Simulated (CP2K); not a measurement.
# GFN0-xTB run of CH7BClNSi (SMILES NBC[SiH2]Cl)

Aim: the energy change on altering one bond length of CH7BClNSi at GFN0-xTB, from 2 runs. 

Program for the calculation: CP2K 2026.2.

2 further runs of the same task are left out: 1 that didn't finish, 1 set aside as unsound or not needed.

### Step 1. The molecule

The species is CH7BClNSi (12 atoms), meant as a singlet with charge 0. SMILES: `NBC[SiH2]Cl`. The shape comes from a force field and isn't a relaxed structure. This is one conformer, not always the lowest.

Bond lengths: N1–B2 1.486 Å, B2–C3 1.569 Å, C3–Si4 1.872 Å, Si4–Cl5 2.135 Å, N1–H6 1.116 Å, N1–H7 1.026 Å, B2–H8 1.161 Å, C3–H9 1.164 Å, C3–H10 1.140 Å, Si4–H11 1.475 Å, Si4–H12 1.417 Å. Some angles: N1–B2–C3 120.4°, B2–C3–Si4 113.8°, C3–Si4–Cl5 107.2°, N1–B2–H8 121.9°, C3–B2–H8 117.7°, B2–N1–H6 106.5°, B2–N1–H7 110.8°, B2–C3–H9 110.8°, B2–C3–H10 109.4°, Si4–C3–H9 109.5°.

### Step 2. Energy and forces at GFN0-xTB

gas.inp

```
&GLOBAL
    PROJECT gas
    RUN_TYPE ENERGY_FORCE
    PRINT_LEVEL MEDIUM
&END GLOBAL
&FORCE_EVAL
    METHOD QS
    &DFT
        CHARGE 0
        MULTIPLICITY 1
        &QS
            METHOD XTB
            EPS_DEFAULT 1.0E-10
            &XTB
                GFN_TYPE 0
                CHECK_ATOMIC_CHARGES F
            &END XTB
        &END QS
        &POISSON
            PERIODIC NONE
            POISSON_SOLVER ANALYTIC
        &END POISSON
        &SCF
            SCF_GUESS ATOMIC
            EPS_SCF 1.0E-06
            MAX_SCF 150
            ADDED_MOS 8
            &DIAGONALIZATION
                ALGORITHM STANDARD
            &END DIAGONALIZATION
            &MIXING
                METHOD DIRECT_P_MIXING
                ALPHA 0.4
            &END MIXING
            &SMEAR ON
                METHOD FERMI_DIRAC
                ELECTRONIC_TEMPERATURE [K] 300
            &END SMEAR
        &END SCF
        &PRINT
            &MOMENTS
                PERIODIC F
                REFERENCE COM
                MAX_MOMENT 1
            &END MOMENTS
            &MO ON
                ENERGIES T
                OCCUPATION_NUMBERS T
                NDIGITS 6
                &EACH
                    QS_SCF 0
                &END EACH
                ADD_LAST NUMERIC
            &END MO
            &HIRSHFELD OFF
            &END HIRSHFELD
        &END PRINT
    &END DFT
    &SUBSYS
        &CELL
            ABC [angstrom] 20 19.9 20.9
            PERIODIC NONE
        &END CELL
        &COORD
            N      8.240600     9.291950    11.972800
            B      9.177600     8.893650    10.890700
            C     10.541900     9.645650    10.705500
            Si    10.750300    10.427850     9.017400
            Cl     9.206800    11.887950     8.804200
            H      7.978900    10.360850    11.787100
            H      8.710200     9.279250    12.884900
            H      8.945200     8.012050    10.172300
            H     10.682200    10.455850    11.529000
            H     11.401800     8.913550    10.862700
            H     10.470300     9.383250     8.015100
            H     12.021100    11.036750     8.864300
        &END COORD
    &END SUBSYS
    &PRINT
        &FORCES ON
        &END FORCES
    &END PRINT
&END FORCE_EVAL
```

Started as:

```
$ OMP_NUM_THREADS=1 cp2k.psmp -i gas.inp > gas.out 2>&1
```

Standard output:

```text
CP2K| version string:                                       CP2K version 2026.2
[...]
 GLOBAL| Method name                                                        CP2K
[...]
 GLOBAL| Run type                                                   ENERGY_FORCE
[...]
                             - Atoms:                                         12
[...]
                             - Spherical basis functions:                     44
[...]
 Number of electrons:                                                         30
[...]
  Fermi energy:                                                -0.28563229838743
[...]
 TB_DIPOLE| Moment [Debye]          2.77293394      -1.29052716      -0.17252950
 TB_DIPOLE| Derivative [a.u.]       0.00000000       0.00000000       0.00000000
[...]
 ENERGY| Total FORCE_EVAL ( QS ) energy [hartree]            -16.433472608005534
 FORCES| Atomic forces [hartree/bohr]
 FORCES|   Atom     x               y               z               |f|
 FORCES|      1  3.21239928E-03  4.82123225E-02 -1.35548396E-02   5.01844720E-02
 FORCES|      2  4.48093401E-03  7.26964471E-03  1.27030368E-02   1.53066537E-02
 FORCES|      3  1.66955883E-02  4.95324938E-03  3.15785825E-02   3.60622271E-02
 FORCES|      4 -2.21078405E-02  4.15990905E-03 -6.24618656E-03   2.33468692E-02
 FORCES|      5  1.44809108E-02 -1.25881672E-02  1.24045604E-03   1.92275184E-02
 FORCES|      6  9.85118785E-03 -4.98937653E-02  1.19811723E-02   5.22492317E-02
 FORCES|      7 -6.56479563E-03  9.66983980E-04 -7.21239623E-03   9.80052340E-03
 FORCES|      8 -5.24714473E-03 -6.51329227E-03 -3.02220793E-03   8.89321341E-03
 FORCES|      9 -4.32494345E-03 -2.20006289E-02 -2.49119180E-02   3.35162120E-02
 FORCES|     10 -1.99449009E-02  1.49465472E-02 -5.88292352E-03   2.56087316E-02
 FORCES|     11  3.72445127E-03  7.59842102E-03  5.19788108E-03   9.93103756E-03
 FORCES|     12  5.74415376E-03  2.88877587E-03 -1.87065687E-03   6.69624414E-03
 FORCES| Sum    -1.64798730E-17 -1.38344197E-16 -6.15826834E-17
[...]
```

Wall time 1.1 s (1 thread of Intel Xeon Platinum 8488C (Sapphire Rapids), shared host); peak memory 0.19 GiB.

### Step 3. The distorted shape, same level

job.inp

```
&FORCE_EVAL
  METHOD Quickstep
  &DFT
    CHARGE 0
    MULTIPLICITY 1
    &QS
      METHOD XTB
      EPS_DEFAULT 1.0E-10
      &XTB
        GFN_TYPE 0
        CHECK_ATOMIC_CHARGES F
      &END XTB
    &END QS
    ! no periodic images
    &POISSON
      PERIODIC NONE
      POISSON_SOLVER ANALYTIC
    &END POISSON
    &SCF
      SCF_GUESS ATOMIC
      EPS_SCF 1.0E-06
      MAX_SCF 150
      ADDED_MOS 8
      &DIAGONALIZATION
        ALGORITHM STANDARD
      &END DIAGONALIZATION
      &MIXING
        METHOD DIRECT_P_MIXING
        ALPHA 0.4
      &END MIXING
      &SMEAR ON
        METHOD FERMI_DIRAC
        ELECTRONIC_TEMPERATURE [K] 300
      &END SMEAR
    &END SCF
    &PRINT
      &MOMENTS
        PERIODIC F
        REFERENCE COM
        MAX_MOMENT 1
      &END MOMENTS
      &MO ON
        ENERGIES T
        OCCUPATION_NUMBERS T
        NDIGITS 6
        &EACH
          QS_SCF 0
        &END EACH
        ADD_LAST NUMERIC
      &END MO
      &HIRSHFELD OFF
      &END HIRSHFELD
    &END PRINT
  &END DFT
  ! atoms, cell and kinds
  &SUBSYS
    &CELL
      ABC [angstrom] 20 20 20.9
      PERIODIC NONE
    &END CELL
    &COORD
      N      8.240600     9.268942    11.972800
      B      9.177600     8.870642    10.890700
      C     10.541900     9.622642    10.705500
      Si    10.750300    10.404842     9.017400
      Cl     9.052443    12.010959     8.782879
      H      7.978900    10.337842    11.787100
      H      8.710200     9.256242    12.884900
      H      8.945200     7.989042    10.172300
      H     10.682200    10.432842    11.529000
      H     11.401800     8.890542    10.862700
      H     10.470300     9.360242     8.015100
      H     12.021100    11.013742     8.864300
    &END COORD
  &END SUBSYS
  ! extra output
  &PRINT
    &FORCES ON
    &END FORCES
  &END PRINT
&END FORCE_EVAL
&GLOBAL
  PROJECT_NAME job
  RUN_TYPE ENERGY_FORCE
  PRINT_LEVEL MEDIUM
&END GLOBAL
```

Started as:

```
$ OMP_NUM_THREADS=1 cp2k.psmp job.inp > job.out
```

Standard output:

```text
CP2K| version string:                                       CP2K version 2026.2
[...]
 GLOBAL| Method name                                                        CP2K
[...]
 GLOBAL| Run type                                                   ENERGY_FORCE
[...]
                             - Atoms:                                         12
[...]
                             - Spherical basis functions:                     44
[...]
 Number of electrons:                                                         30
[...]
  Fermi energy:                                                -0.30252316985090
[...]
 TB_DIPOLE| Moment [Debye]          4.30672998      -2.79223311       0.09291089
 TB_DIPOLE| Derivative [a.u.]       0.00000000       0.00000000       0.00000000
[...]
 ENERGY| Total FORCE_EVAL ( QS ) energy [hartree]            -16.422337915147512
 FORCES| Atomic forces [hartree/bohr]
 FORCES|   Atom     x               y               z               |f|
 FORCES|      1  3.21502155E-03  4.82169444E-02 -1.35336277E-02   5.01833555E-02
 FORCES|      2  4.26172144E-03  7.18776468E-03  1.27474682E-02   1.52421841E-02
 FORCES|      3  1.43173645E-02  7.71514181E-03  3.07731904E-02   3.48066026E-02
 FORCES|      4 -2.36287666E-02  5.14938531E-03 -5.98663219E-03   2.49133408E-02
 FORCES|      5  2.34435172E-02 -2.17461598E-02  2.77370125E-03   3.20965323E-02
 FORCES|      6  9.85418424E-03 -4.99108855E-02  1.19472301E-02   5.22583749E-02
 FORCES|      7 -6.56389701E-03  9.63795396E-04 -7.17988514E-03   9.77570438E-03
 FORCES|      8 -5.26254148E-03 -6.50397450E-03 -3.05048471E-03   8.90513807E-03
 FORCES|      9 -4.28690731E-03 -2.20453284E-02 -2.46884225E-02   3.33750249E-02
 FORCES|     10 -1.97975286E-02  1.53163193E-02 -6.64515518E-03   2.58976807E-02
 FORCES|     11  1.15278680E-03  1.02889652E-02  5.01436143E-03   1.15037186E-02
 FORCES|     12  3.29504541E-03  5.36803226E-03 -2.17174397E-03   6.66254955E-03
 FORCES| Sum    -1.14058069E-16  3.06178694E-16 -3.50847823E-16
[...]
```

Wall time 1.1 s (1 thread of Intel Xeon Platinum 8488C (Sapphire Rapids), shared host); peak memory 0.19 GiB.

### Step 4. Outcome

Level: GFN0-xTB.

| quantity | value |
| --- | --- |
| first shape: total energy | -16.43347 Eh |
| first shape: dipole moment (from atomic charges alone) | 3.06 D |
| first shape: HOMO energy | -11.67 eV |
| first shape: LUMO energy | -6.88 eV |
| first shape: HOMO–LUMO gap | 4.80 eV |
| first shape: dispersion energy | -9.60 kJ/mol |
| first shape: largest force on an atom | 2.687 eV/Å |
| distorted shape: total energy | -16.42234 Eh |
| distorted shape: dipole moment (from atomic charges alone) | 5.13 D |
| distorted shape: HOMO energy | -11.68 eV |
| distorted shape: LUMO energy | -7.34 eV |
| distorted shape: HOMO–LUMO gap | 4.35 eV |
| distorted shape: dispersion energy | -9.52 kJ/mol |
| distorted shape: largest force on an atom | 2.687 eV/Å |
| energy change with the Si4–Cl5 bond stretched from 2.135 to 2.349 Å | 0.303 eV |

With the Si4–Cl5 bond stretched from 2.135 to 2.349 Å the energy rises by 0.30 eV (29.2 kJ/mol). The first shape isn't relaxed at this level, so the change isn't measured from a minimum. The largest force (first shape) is 2.69 eV/Å: the shape isn't a stationary point for this species at this level. The dipole (first shape) comes from point charges on the atoms alone, without atomic dipoles, so it is partial. The dipole (distorted shape) comes from point charges on the atoms alone, without atomic dipoles, so it is partial.
